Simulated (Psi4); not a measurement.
# Si5H12 (SMILES [SiH3][Si]([SiH3])([SiH3])[SiH3]): a chain of runs, part 2 of 2

Psi4 1.11.

### 3 The doublet cation: the energy at UPBE0/def2-SVP (density fitting) (run 2)

job.py

```python
import psi4

psi4.set_memory('1600 MB')
psi4.set_num_threads(1)
psi4.set_output_file('psi4.out', False)

geom = psi4.geometry("""
1 2
Si
Si 1 2.347935
Si 2 2.347975 1 109.50948
Si 2 2.348088 1 109.44679 3 -120.0018
Si 2 2.348039 1 109.44878 4 -120.00053
H 1 1.495899 2 110.19565 3 -59.93514
H 1 1.495884 6 108.74018 2 -120.88494
H 1 1.495878 7 108.74653 6 118.2633
H 3 1.49588 2 110.1814 1 -179.98457
H 3 1.49588 9 108.74227 2 120.86831
H 3 1.495869 10 108.74612 9 -118.26364
H 4 1.495856 2 110.20277 1 -179.81184
H 4 1.495864 12 108.75073 2 120.87842
H 4 1.495891 12 108.73994 13 118.26236
H 5 1.495894 2 110.19214 1 59.84825
H 5 1.49587 15 108.74578 2 -120.88883
H 5 1.4959 16 108.74386 15 118.25865
symmetry c1
""")

psi4.set_options({
    'basis': 'def2-SVP',
    'reference': 'uks',
})

E, wfn = psi4.energy("pbe0", molecule=geom, return_wfn=True)
print(f'pbe0 energy: {E:.10f} Eh')
for k, v in sorted(psi4.core.scalar_variables().items()):
    print(f'{k:45s} {v:18.10f}')
```

The run is started by

```bash
$ python job.py
```

psi4.out (excerpt; [...] marks lines left out):

```text
[...]
  Running in c1 symmetry.
[...]
  Nuclear repulsion =  495.101517667077133
[...]
  Multiplicity = 2
[...]
  Nalpha       = 41
  Nbeta        = 40
[...]
    Number of basis functions: 150
[...]
   @DF-UKS iter   1: -1453.20298162752260   -3.80125e-01   1.48202e-03 ADIIS/DIIS
[...]
   @DF-UKS iter  12: -1453.23914214809702   -4.21342e-08   3.11567e-07 DIIS
[...]
   @S^2 Observed:                7.559840598E-01
[...]
  @DF-UKS Final Energy: -1453.23914214809702
   => Energetics <=
    Nuclear Repulsion Energy =            495.1015176670771325
    One-Electron Energy =               -2986.0015108814914129
    Two-Electron Energy =                1119.2872209886209021
    DFT Exchange-Correlation Energy =     -81.6263699223036525
    Empirical Dispersion Energy =           0.0000000000000000
    VV10 Nonlocal Energy =                  0.0000000000000000
    Total Energy =                      -1453.2391421480970166
[...]
 Multipole Moments:
 ------------------------------------------------------------------------------------
     Multipole            Electronic (a.u.)      Nuclear  (a.u.)        Total (a.u.)
 ------------------------------------------------------------------------------------
 L = 1.  Multiply by 2.5417464519 to convert [e a0] to [Debye]
 Dipole X            :         -0.0014198            0.0005000           -0.0009198
 Dipole Y            :         -0.0019412            0.0015099           -0.0004313
 Dipole Z            :          0.0014093           -0.0008517            0.0005575
 Magnitude           :                                                    0.0011588
[...]
```

Standard output:

```text
pbe0 energy: -1453.2391421481 Eh
CURRENT ENERGY                                  -1453.2391421481
CURRENT REFERENCE ENERGY                        -1453.2391421481
DD SOLVATION ENERGY                                 0.0000000000
DFT FUNCTIONAL TOTAL ENERGY                     -1453.2391421481
DFT TOTAL ENERGY                                -1453.2391421481
DFT VV10 ENERGY                                     0.0000000000
DFT XC ENERGY                                     -81.6263699223
GRID ELECTRONS ALPHA                               41.0000059529
GRID ELECTRONS BETA                                40.0000112803
GRID ELECTRONS TOTAL                               81.0000172332
NUCLEAR REPULSION ENERGY                          495.1015176671
ONE-ELECTRON ENERGY                             -2986.0015108815
PCM POLARIZATION ENERGY                             0.0000000000
PE ENERGY                                           0.0000000000
SCF ITERATION ENERGY                            -1453.2391421481
SCF ITERATIONS                                     12.0000000000
SCF TOTAL ENERGY                                -1453.2391421481
TWO-ELECTRON ENERGY                              1119.2872209886
XC GRID RADIAL POINTS                              75.0000000000
XC GRID SPHERICAL POINTS                          302.0000000000
XC GRID TOTAL POINTS                           362547.0000000000
```

It took 24 s on 1 thread of Intel Xeon 6975P-C (Granite Rapids), shared host; peak memory 0.89 GiB.

### 4 Results

The summary covers parts 1 to 2.

| quantity | value |
| --- | --- |
| run 1, PBE0/def2-SVP: total energy at the end | -1453.59210 Eh |
| run 1, PBE0/def2-SVP: dipole moment | 0.00 D |
| run 1, PBE0/def2-SVP: HOMO energy | -8.06 eV |
| run 1, PBE0/def2-SVP: LUMO energy | -0.15 eV |
| run 1, PBE0/def2-SVP: HOMO–LUMO gap | 7.91 eV |
| doublet cation: total energy | -1453.23914 Eh |
| doublet cation: HOMO energy (highest over α and β) | -12.64 eV |
| doublet cation: LUMO energy (lowest over α and β) | -11.14 eV |
| doublet cation: ⟨S²⟩ | 0.756 |

What this shows: The optimisation (run 1, PBE0/def2-SVP) took 6 steps and changed the energy by -0.011 eV.
